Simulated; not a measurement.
**O started on a Te site in rocksalt PbTe, 128 atoms, charge 0**

Wanted: geometry and frontier levels of the defect cell, compared across PBEsol and HSE06.

Program: an electronic-structure code, PAW, plane waves. These are calculated values, not measurements.

## 1. Starting point

128 atoms (63 Te, 1 O, 64 Pb); a = 18.215 Å, b = 18.215 Å, c = 18.215 Å, α = 60.00°, β = 60.00°, γ = 60.00°. All atoms were shaken off their sites by about 0.02 Å along each axis. Defect site 1: (0.625, 0.375, 0.375).

Plan of the steps: (2) PBEsol relaxation at the single k point (¼, ¼, ¼), on 1 × NVIDIA H100 80GB HBM3 with 11 threads of AMD EPYC 7R13; (3) HSE06 single point at the single k point (¼, ¼, ¼), on 1 × NVIDIA H100 80GB HBM3 with 11 threads of AMD EPYC 7R13.

## 2. Relaxation of the positions (PBEsol)

File in.yaml:

```yaml
crystal:
  lattice:
    - [0.000000, 12.880000, 12.880000]
    - [12.880000, 0.000000, 12.880000]
    - [12.880000, 12.880000, 0.000000]
  atoms:
    - { symbol: Te, position: [0.374387, 0.126955, 0.123024] }
    - { symbol: Te, position: [0.874060, 0.125996, 0.124277] }
    - { symbol: Te, position: [0.123777, 0.373651, 0.378923] }
    - { symbol: Te, position: [0.374485, 0.623201, 0.124789] }
    - { symbol: Te, position: [0.377044, 0.122280, 0.624468] }
    - { symbol: Te, position: [0.874339, 0.623733, 0.126539] }
    - { symbol: Te, position: [0.874434, 0.123412, 0.625728] }
    - { symbol: Te, position: [0.125012, 0.874848, 0.375894] }
    - { symbol: Te, position: [0.125238, 0.375060, 0.873896] }
    - { symbol: Te, position: [0.375710, 0.625775, 0.623319] }
    - { symbol: Te, position: [0.622147, 0.875547, 0.376547] }
    - { symbol: Te, position: [0.623641, 0.375623, 0.875852] }
    - { symbol: Te, position: [0.873367, 0.623189, 0.626257] }
    - { symbol: Te, position: [0.125812, 0.876557, 0.874646] }
    - { symbol: Te, position: [0.624973, 0.874519, 0.876202] }
    - { symbol: Te, position: [0.125937, 0.375321, 0.127380] }
    - { symbol: Te, position: [0.375944, 0.125135, 0.373678] }
    - { symbol: Te, position: [0.624712, 0.374187, 0.125906] }
    - { symbol: Te, position: [0.876214, 0.126525, 0.376277] }
    - { symbol: Te, position: [0.122513, 0.876604, 0.127104] }
    - { symbol: Te, position: [0.123901, 0.377751, 0.624421] }
    - { symbol: Te, position: [0.375277, 0.625559, 0.374001] }
    - { symbol: Te, position: [0.624728, 0.875030, 0.125534] }
    - { symbol: Te, position: [0.375530, 0.125141, 0.873284] }
    - { symbol: Te, position: [0.626220, 0.376505, 0.624051] }
    - { symbol: Te, position: [0.875551, 0.624197, 0.375196] }
    - { symbol: Te, position: [0.874096, 0.125630, 0.875116] }
    - { symbol: Te, position: [0.124728, 0.874580, 0.625105] }
    - { symbol: Te, position: [0.374192, 0.625453, 0.874708] }
    - { symbol: Te, position: [0.626502, 0.874410, 0.625022] }
    - { symbol: Te, position: [0.875565, 0.623372, 0.875853] }
    - { symbol: Te, position: [0.127498, 0.124499, 0.373826] }
    - { symbol: Te, position: [0.375012, 0.376023, 0.125895] }
    - { symbol: Te, position: [0.623295, 0.128714, 0.373700] }
    - { symbol: Te, position: [0.874555, 0.373578, 0.126560] }
    - { symbol: Te, position: [0.122648, 0.625765, 0.375395] }
    - { symbol: Te, position: [0.374621, 0.875379, 0.124304] }
    - { symbol: Te, position: [0.124715, 0.127300, 0.872334] }
    - { symbol: Te, position: [0.372462, 0.375589, 0.625277] }
    - { symbol: Te, position: [0.624517, 0.625794, 0.375486] }
    - { symbol: Te, position: [0.874075, 0.872683, 0.129417] }
    - { symbol: Te, position: [0.624419, 0.124331, 0.874157] }
    - { symbol: Te, position: [0.874136, 0.374624, 0.627339] }
    - { symbol: Te, position: [0.125872, 0.625374, 0.872792] }
    - { symbol: Te, position: [0.376733, 0.875715, 0.623612] }
    - { symbol: Te, position: [0.625911, 0.622948, 0.875739] }
    - { symbol: Te, position: [0.877984, 0.874586, 0.623367] }
    - { symbol: Te, position: [0.123988, 0.125335, 0.126555] }
    - { symbol: Te, position: [0.625183, 0.125593, 0.125329] }
    - { symbol: Te, position: [0.122705, 0.624013, 0.126723] }
    - { symbol: Te, position: [0.126060, 0.124748, 0.625815] }
    - { symbol: Te, position: [0.375489, 0.371561, 0.377237] }
    - { symbol: Te, position: [0.625226, 0.625517, 0.124096] }
    - { symbol: Te, position: [0.625522, 0.124885, 0.623643] }
    - { symbol: Te, position: [0.873120, 0.377814, 0.373167] }
    - { symbol: Te, position: [0.124867, 0.625004, 0.624647] }
    - { symbol: Te, position: [0.376610, 0.873748, 0.373697] }
    - { symbol: Te, position: [0.375415, 0.374845, 0.876027] }
    - { symbol: Te, position: [0.624227, 0.624548, 0.625220] }
    - { symbol: Te, position: [0.876195, 0.875665, 0.374933] }
    - { symbol: Te, position: [0.875221, 0.372777, 0.876554] }
    - { symbol: Te, position: [0.374692, 0.874892, 0.875171] }
    - { symbol: Te, position: [0.874072, 0.874961, 0.875799] }
    - { symbol: O, position: [0.624050, 0.375358, 0.375353] }
    - { symbol: Pb, position: [0.000652, 0.000406, 0.998407] }
    - { symbol: Pb, position: [0.499543, 0.001262, 0.000805] }
    - { symbol: Pb, position: [0.000059, 0.499875, 0.000360] }
    - { symbol: Pb, position: [0.998453, 0.000376, 0.499739] }
    - { symbol: Pb, position: [0.250022, 0.249489, 0.252268] }
    - { symbol: Pb, position: [0.498882, 0.501209, 0.001261] }
    - { symbol: Pb, position: [0.499927, 0.998971, 0.501284] }
    - { symbol: Pb, position: [0.748418, 0.249482, 0.250441] }
    - { symbol: Pb, position: [0.000125, 0.498799, 0.499426] }
    - { symbol: Pb, position: [0.251511, 0.747548, 0.249090] }
    - { symbol: Pb, position: [0.248609, 0.251508, 0.749116] }
    - { symbol: Pb, position: [0.497681, 0.501201, 0.500649] }
    - { symbol: Pb, position: [0.746898, 0.749059, 0.251497] }
    - { symbol: Pb, position: [0.750416, 0.247512, 0.750627] }
    - { symbol: Pb, position: [0.250043, 0.749035, 0.749917] }
    - { symbol: Pb, position: [0.749059, 0.753568, 0.747453] }
    - { symbol: Pb, position: [0.002202, 0.998428, 0.249012] }
    - { symbol: Pb, position: [0.247997, 0.252069, 0.000757] }
    - { symbol: Pb, position: [0.499019, 0.001159, 0.249641] }
    - { symbol: Pb, position: [0.750772, 0.249989, 0.999625] }
    - { symbol: Pb, position: [0.001039, 0.500561, 0.250119] }
    - { symbol: Pb, position: [0.248747, 0.748272, 0.001625] }
    - { symbol: Pb, position: [0.001626, 0.999110, 0.749577] }
    - { symbol: Pb, position: [0.248950, 0.251200, 0.501087] }
    - { symbol: Pb, position: [0.498475, 0.500848, 0.249384] }
    - { symbol: Pb, position: [0.747863, 0.748273, 0.003440] }
    - { symbol: Pb, position: [0.498860, 0.002578, 0.750725] }
    - { symbol: Pb, position: [0.751720, 0.249233, 0.500544] }
    - { symbol: Pb, position: [0.999798, 0.499849, 0.749658] }
    - { symbol: Pb, position: [0.250840, 0.750566, 0.499422] }
    - { symbol: Pb, position: [0.499662, 0.499661, 0.749410] }
    - { symbol: Pb, position: [0.751722, 0.749755, 0.499384] }
    - { symbol: Pb, position: [0.999964, 0.248963, 0.001749] }
    - { symbol: Pb, position: [0.250649, 0.003652, 0.246939] }
    - { symbol: Pb, position: [0.501347, 0.250675, 0.998358] }
    - { symbol: Pb, position: [0.750467, 0.000407, 0.249830] }
    - { symbol: Pb, position: [0.001680, 0.749323, 0.999953] }
    - { symbol: Pb, position: [0.998285, 0.249518, 0.502640] }
    - { symbol: Pb, position: [0.249473, 0.499944, 0.248954] }
    - { symbol: Pb, position: [0.500931, 0.748755, 0.000484] }
    - { symbol: Pb, position: [0.250197, 0.998971, 0.749739] }
    - { symbol: Pb, position: [0.500456, 0.249260, 0.498877] }
    - { symbol: Pb, position: [0.748395, 0.499653, 0.252221] }
    - { symbol: Pb, position: [0.749251, 0.000199, 0.749146] }
    - { symbol: Pb, position: [0.998376, 0.750007, 0.501187] }
    - { symbol: Pb, position: [0.250171, 0.498013, 0.751060] }
    - { symbol: Pb, position: [0.501083, 0.748413, 0.500296] }
    - { symbol: Pb, position: [0.751194, 0.496778, 0.751976] }
    - { symbol: Pb, position: [0.248451, 0.000431, 0.001345] }
    - { symbol: Pb, position: [0.748877, 0.999295, 0.000728] }
    - { symbol: Pb, position: [0.000421, 0.248865, 0.250950] }
    - { symbol: Pb, position: [0.246151, 0.500068, 0.001283] }
    - { symbol: Pb, position: [0.249875, 0.998869, 0.500839] }
    - { symbol: Pb, position: [0.500763, 0.248080, 0.250416] }
    - { symbol: Pb, position: [0.748507, 0.499038, 0.001494] }
    - { symbol: Pb, position: [0.749562, 0.998836, 0.499576] }
    - { symbol: Pb, position: [0.999031, 0.747635, 0.252820] }
    - { symbol: Pb, position: [0.996435, 0.248453, 0.752190] }
    - { symbol: Pb, position: [0.249789, 0.498369, 0.501491] }
    - { symbol: Pb, position: [0.498405, 0.750572, 0.250208] }
    - { symbol: Pb, position: [0.500396, 0.248873, 0.750151] }
    - { symbol: Pb, position: [0.751883, 0.501431, 0.497648] }
    - { symbol: Pb, position: [0.000191, 0.750380, 0.751533] }
    - { symbol: Pb, position: [0.498917, 0.749499, 0.750644] }
  symmetry: { detect: false }
kpoints:
  mp_grid: { grid: [1, 1, 1], shift: [0.25, 0.25, 0.25] }
hamiltonian:
  xc: pbesol
scf:
  occupations: { method: fermi_dirac, width: 0.01 }
relax:
  f_tol: 0.03
  max_steps: 80
  escape_saddle: false
  adjacent_minimum: "off"
output:
  forces: true
  eigenvalues: true
  populations: true
```

Run with:

```console
$ dft run in.yaml --threads 11 --pin off --max-ram 112100MiB --runs-dir r --events-out ev --progress --plain --backend cuda --devices 0, --max-vram 75GiB
```

The log of the run:

```text
Pseudopotentials: kind: paw
Functional definition: PBEsol
  exchange = pbesol_x
  correlation = pbesol_c
Crystal: 128 atoms, lattice volume = 4273.440 Å³
Basis set: ecut = 420 eV, 83659 PW (Γ), exchange–correlation on 250×250×250 points (8 copies of the dense FFT grid, shifted against one another)
Bands: 1146, of which v1, the nominal top of the filled ones, is band 955 counted from 1 (954 counted from 0)
Symmetry: 1 space group operations
k-points: 1
Non-local potential: Te, projectors of the file, l = 0: 2, l = 1: 2, l = 2: 2, l = 3: 2
Non-local potential: O, projectors of the file, l = 0: 2, l = 1: 2, l = 2: 1
Non-local potential: Pb, projectors of the file, l = 0: 2, l = 1: 2, l = 2: 2, l = 3: 2
PAW form: soft (Blöchl's): semilocal exchange-correlation on the pseudo side does not see the compensation charge
PAW frozen core: Te, regenerated for the run's functional, and the local potential with it (the file was generated under x = pbe(κ = 0.804, μ = 0.2195149727645171), c = pbe(β = 0.06672455060314922))
PAW frozen core: O, regenerated for the run's functional, and the local potential with it (the file was generated under x = pbe(κ = 0.804, μ = 0.2195149727645171), c = pbe(β = 0.06672455060314922))
PAW frozen core: Pb, regenerated for the run's functional, and the local potential with it (the file was generated under x = pbe(κ = 0.804, μ = 0.2195149727645171), c = pbe(β = 0.06672455060314922))
PAW one-centre angular grid: Te, 590 points (default); XC on 64 Gauss nodes
PAW one-centre angular grid: O, 110 points (default); XC on 64 Gauss nodes
PAW one-centre angular grid: Pb, 590 points (default); XC on 64 Gauss nodes
Initial density: superposition of atomic densities (neutral atoms: chi_scale 0, normalization atom), corrected by the library's trained network
Initial wavefunctions: pseudopotential atomic-orbital guess
Functional: x = pbesol(κ = 0.804, μ = 0.12345679012345678), c = pbesol(β = 0.046)
SCF iter   1: F=—  HF=-1187715.534711 eV  |F-HF|=—  |Δ(HF+E_count)|=         —  Δρ=3.46e-3  dr2=8.39e-1  ethr=1.77e-3  ⟨swp⟩=6.0  Hψ=4243  notcnv=0  defer=87
preconditioner: auto → Resta (q_TF=auto, 2.386 Å⁻¹)  ε∞=3.1  [insulator: Δε(μ)=0.796 eV  Ē_g=13.960 eV  σ=0.010 eV  W_gap=1.00  n_scr=940 (ndim 8)  ℏωp=20.3 eV  f_vac=0.014  D(μ)=0.00/eV (n_scr^D=0)  ε∞_Penn≈3.1]
SCF iter   2: F=—  HF=-1187715.491145 eV  |F-HF|=—  |Δ(HF+E_count)|=   4.36e-2  Δρ=5.77e-3  dr2=2.19e0  ethr=4.39e-5  ⟨swp⟩=3.0  Hψ=1691  notcnv=0  defer=187
SCF iter   3: F=—  HF=-1187715.305411 eV  |F-HF|=—  |Δ(HF+E_count)|=   1.86e-1  Δρ=2.18e-3  dr2=3.04e-1  ethr=4.39e-5  ⟨swp⟩=4.0  Hψ=1290  notcnv=0  defer=187
SCF iter   4: F=—  HF=-1187715.269422 eV  |F-HF|=—  |Δ(HF+E_count)|=   3.60e-2  Δρ=4.03e-4  dr2=8.58e-3  ethr=1.59e-5  ⟨swp⟩=2.0  Hψ=1640  notcnv=0  defer=187
SCF iter   5: F=—  HF=-1187715.279471 eV  |F-HF|=—  |Δ(HF+E_count)|=   1.00e-2  Δρ=1.65e-4  dr2=4.72e-3  ethr=4.49e-7  ⟨swp⟩=2.0  Hψ=1593  notcnv=0  defer=187
SCF iter   6: F=—  HF=-1187715.279595 eV  |F-HF|=—  |Δ(HF+E_count)|=   1.24e-4  Δρ=1.21e-4  dr2=2.02e-3  ethr=2.47e-7  ⟨swp⟩=2.0  Hψ=1124  notcnv=0  defer=187
SCF iter   7: F=—  HF=-1187715.279502 eV  |F-HF|=—  |Δ(HF+E_count)|=   9.22e-5  Δρ=2.23e-5  dr2=5.59e-5  ethr=1.06e-7  ⟨swp⟩=2.0  Hψ=1279  notcnv=0  defer=187
SCF iter   8: F=-1187715.279512 eV  HF=-1187715.279511 eV  |F-HF|=1.69e-6  |Δ(HF+E_count)|=   8.12e-6  Δρ=1.29e-5  dr2=9.57e-6  ethr=1.18e-9  ⟨swp⟩=15.0  Hψ=6644  notcnv=0
SCF 1 converged in 8 iterations: F = -1187715.279512 eV  dr2 = 9.57e-6
relax step   1: F+E_penalty+E_count = -1187715.27951229 eV  Δ(F+E_penalty+E_count) = +0.000e0 eV  max|allowed force component| = 8.363e-1 eV/Å  Δτ_max = 0.0000 Å  (8 SCF iters, dr2 threshold 2.25e-5 eV, accepted)
[... from here on, the SCF cycles and remarks between the steps are left out ...]
relax step   2: F+E_penalty+E_count = -1187716.25489056 eV  Δ(F+E_penalty+E_count) = -9.754e-1 eV  max|allowed force component| = 5.599e-1 eV/Å  Δτ_max = 0.1949 Å  (6 SCF iters, dr2 threshold 4.37e-5 eV, accepted)
relax step   3: F+E_penalty+E_count = -1187716.77923142 eV  Δ(F+E_penalty+E_count) = -5.243e-1 eV  max|allowed force component| = 3.034e-1 eV/Å  Δτ_max = 0.1963 Å  (7 SCF iters, dr2 threshold 1.96e-5 eV, accepted)
relax step   4: F+E_penalty+E_count = -1187716.85109048 eV  Δ(F+E_penalty+E_count) = -7.186e-2 eV  max|allowed force component| = 2.826e-1 eV/Å  Δτ_max = 0.1975 Å  (6 SCF iters, dr2 threshold 2.70e-5 eV, accepted)
relax step   5: F+E_penalty+E_count = -1187716.96591236 eV  Δ(F+E_penalty+E_count) = -1.148e-1 eV  max|allowed force component| = 2.827e-1 eV/Å  Δτ_max = 0.2000 Å  (6 SCF iters, dr2 threshold 2.35e-5 eV, accepted)
relax step   6: F+E_penalty+E_count = -1187717.08130651 eV  Δ(F+E_penalty+E_count) = -1.154e-1 eV  max|allowed force component| = 4.707e-1 eV/Å  Δτ_max = 0.1937 Å  (6 SCF iters, dr2 threshold 6.93e-5 eV, accepted)
relax step   7: F+E_penalty+E_count = -1187717.17800947 eV  Δ(F+E_penalty+E_count) = -9.670e-2 eV  max|allowed force component| = 3.082e-1 eV/Å  Δτ_max = 0.1908 Å  (6 SCF iters, dr2 threshold 1.00e-4 eV, accepted)
relax step   8: F+E_penalty+E_count = -1187717.36122040 eV  Δ(F+E_penalty+E_count) = -1.832e-1 eV  max|allowed force component| = 2.846e-1 eV/Å  Δτ_max = 0.2000 Å  (7 SCF iters, dr2 threshold 4.07e-5 eV, accepted)
relax step   9: F+E_penalty+E_count = -1187717.42829309 eV  Δ(F+E_penalty+E_count) = -6.707e-2 eV  max|allowed force component| = 4.430e-1 eV/Å  Δτ_max = 0.1973 Å  (7 SCF iters, dr2 threshold 3.47e-5 eV, accepted)
relax step  10: F+E_penalty+E_count = -1187717.47884128 eV  Δ(F+E_penalty+E_count) = -5.055e-2 eV  max|allowed force component| = 1.223e-1 eV/Å  Δτ_max = 0.2000 Å  (7 SCF iters, dr2 threshold 1.00e-4 eV, accepted)
relax step  11: F+E_penalty+E_count = -1187717.49470355 eV  Δ(F+E_penalty+E_count) = -1.586e-2 eV  max|allowed force component| = 6.190e-2 eV/Å  Δτ_max = 0.0579 Å  (9 SCF iters, dr2 threshold 1.14e-6 eV, accepted)
relax step  12: F+E_penalty+E_count = -1187717.50211376 eV  Δ(F+E_penalty+E_count) = -7.410e-3 eV  max|allowed force component| = 3.812e-2 eV/Å  Δτ_max = 0.0335 Å  (9 SCF iters, accepted)
relax step  13: F+E_penalty+E_count = -1187717.50896576 eV  Δ(F+E_penalty+E_count) = -6.852e-3 eV  max|allowed force component| = 1.428e-2 eV/Å  Δτ_max = 0.0195 Å  (9 SCF iters, accepted)
SCF converged after 9 iterations
Free energy (F): -1187717.508966 eV
Harris-Foulkes:  -1187717.508966 eV  (|F-HF|=4.03e-8)
Internal energy: -1187717.508966 eV  (E = F + TS)
E sigma→0 (E₀):  -1187717.508966 eV
Fermi energy:    8.954893 eV
--- Per-component energies (eV) ---
  E_band       = -20141.722953
  E_kinetic    = 30000.922092
  E_local      = -152221.783174  (includes V_loc(G=0)·N_el)
  E_nonlocal   = 3191.188181
  E_hartree    = 79692.350826
  E_xc         = -21890.494931
  E_vxc        = -15180.956772  (∫ρ·V_xc dr)
  E_paw        = -945270.262533  (= ΣΔE_a)
  E_vpaw       = -45315.782922  (= ΣTr[D̂ρ^β])
  E_aug_tail   = -0.007127  (compensation charges beyond the density's cutoff)
  E_ewald      = -181247.046408
  E_core_change = 27.624108  (= ΣΔE_core)
  E_smearing   = -0.000000  (= −TS)
  E_closure    = 0.000000  (closes the sum)
  Σ components = -1187717.508966   (vs F -1187717.508966, Δ=0.00e0)
--- Forces (eV/Å), atoms counted from 1 ---
  atom   1  Te     0.00129748     0.00103902    -0.00180961
  atom   2  Te    -0.00675741    -0.00074988    -0.00297614
[... 2 atoms left out ...]
  atom   5  Te    -0.00100399    -0.00084643    -0.01428133
[... 8 atoms left out ...]
  atom  14  Te    -0.00211968     0.01335533    -0.00442945
[... 49 atoms left out ...]
  atom  64  O      0.00641077    -0.00864340     0.00549255
[... 7 atoms left out ...]
  atom  72  Pb     0.00801165     0.00541800    -0.00258928
[... 3 atoms left out ...]
  atom  76  Pb     0.00076976    -0.00161415    -0.00384305
[... 9 atoms left out ...]
  atom  86  Pb    -0.00117868    -0.01157840     0.00244510
[... 2 atoms left out ...]
  atom  89  Pb     0.00083069     0.00868569    -0.00300020
[... 2 atoms left out ...]
  atom  92  Pb    -0.00272593     0.00302508    -0.00170437
[... 2 atoms left out ...]
  atom  95  Pb    -0.00339765    -0.00917225    -0.00104383
[... 1 atom left out ...]
  atom  97  Pb    -0.00034881     0.00131597     0.00978539
[... 8 atoms left out ...]
  atom 106  Pb     0.00460575     0.00675853     0.01215885
  atom 107  Pb    -0.00370233     0.00021426    -0.00170437
[... 21 atoms left out ...]
  max |Σ_I F_I| component: 1.44e-4 eV/Å
--- Band table (eV) ---
  k-point 0: bands = [... 943 lower levels ..., "8.1800", "8.1861", "8.2037", "8.2287", "8.2321", "8.2428", "8.2602", "8.2641", "8.3203", "8.3357", "8.3406", "8.4687", "9.4411", "9.5350", "9.6104", "9.6365", "9.7564", "9.9100", "9.9156", "9.9412", "9.9524", "9.9597", "9.9755", "9.9816", ... 179 higher levels ...]
--- Relaxed structure (13 steps of the walk, 13 accepted, 0 SCFs on fresh bases) ---
  F+E_penalty+E_count = -1187717.50896576 eV   max|allowed force component| = 1.428e-2 eV/Å
  atoms:
    - { symbol: Te, position: [0.37580829022970424, 0.12614883377549074, 0.12616746684911856] }
    - { symbol: Te, position: [0.8748936537682424, 0.12592858636601822, 0.1280910818089751] }
[... 61 atoms left out ...]
    - { symbol: O, position: [0.6034194917285622, 0.43421798415407475, 0.35384299218611626] }
[... 7 atoms left out ...]
    - { symbol: Pb, position: [0.753637870417285, 0.2432410709782742, 0.2452620293233323] }
[... 3 atoms left out ...]
    - { symbol: Pb, position: [0.5176284728751961, 0.4869955858900667, 0.47285375433033383] }
[... 12 atoms left out ...]
    - { symbol: Pb, position: [0.515989315950125, 0.48868363860741865, 0.2664686477652366] }
[... 2 atoms left out ...]
    - { symbol: Pb, position: [0.7566163218611776, 0.24147209504780487, 0.5072829333353537] }
[... 13 atoms left out ...]
    - { symbol: Pb, position: [0.49484141664297604, 0.2432448591668263, 0.5039790182835341] }
    - { symbol: Pb, position: [0.7223588772565734, 0.48703394700130126, 0.26807022403822933] }
[... 21 atoms left out; the next input holds them all, rounded ...]
--- Löwdin populations: 128 sites ---
  site symbol       q [e]
     0     Te     16.1409
     1     Te     16.1199
[... 61 atoms left out ...]
    63      O      6.7550
[... 7 atoms left out ...]
    71     Pb     13.7825
[... 3 atoms left out ...]
    75     Pb     13.5810
[... 12 atoms left out ...]
    88     Pb     13.5925
[... 2 atoms left out ...]
    91     Pb     13.7740
[... 13 atoms left out ...]
   105     Pb     13.7828
   106     Pb     13.5808
[... 21 atoms left out ...]
  spilling = 0.001969 (of n_electrons = 1910.000000)
```

It took 66 s on 1 × NVIDIA H100 80GB HBM3 with 11 threads of AMD EPYC 7R13, shared host; peak host memory 3.2 GiB.

Step by step:

```
accepted step  energy change (eV)  largest force component (eV/Å)  SCF cycles
            1               0.000                           0.836           8
            2              -0.975                           0.560           6
            3              -1.500                           0.303           7
            4              -1.572                           0.283           6
            5              -1.686                           0.283           6
            6              -1.802                           0.471           6
            7              -1.898                           0.308           6
            8              -2.082                           0.285           7
            9              -2.149                           0.443           7
           10              -2.199                           0.122           7
           11              -2.215                           0.062           9
           12              -2.223                           0.038           9
           13              -2.229                           0.014           9
```

Largest shifts, less the median shift:

```
 atom  shift (Å)      dx      dy      dz
  O64      0.877   0.482  -0.544   0.491
 Pb76      0.555  -0.540  -0.102   0.073
Pb107      0.518   0.042  -0.132  -0.499
 Pb89      0.454   0.064   0.445   0.068
Pb101      0.195  -0.039  -0.032  -0.188
 Pb79      0.160  -0.153  -0.010  -0.045
  Te4      0.157   0.045   0.145   0.042
 Pb92      0.154  -0.013   0.149  -0.038
```

Neighbours of the placed atom O64, before and after:

```
 atom  before (Å)  after (Å)  own shift (Å)
Pb107       3.203      2.293          0.517
 Pb76       3.235      2.293          0.555
 Pb89       3.240      2.330          0.455
```

At the single k point (¼, ¼, ¼) the filled levels end at 8.469 eV and the empty ones begin at 9.441 eV, a spacing of 0.97 eV.

[end of part 1 of 2]
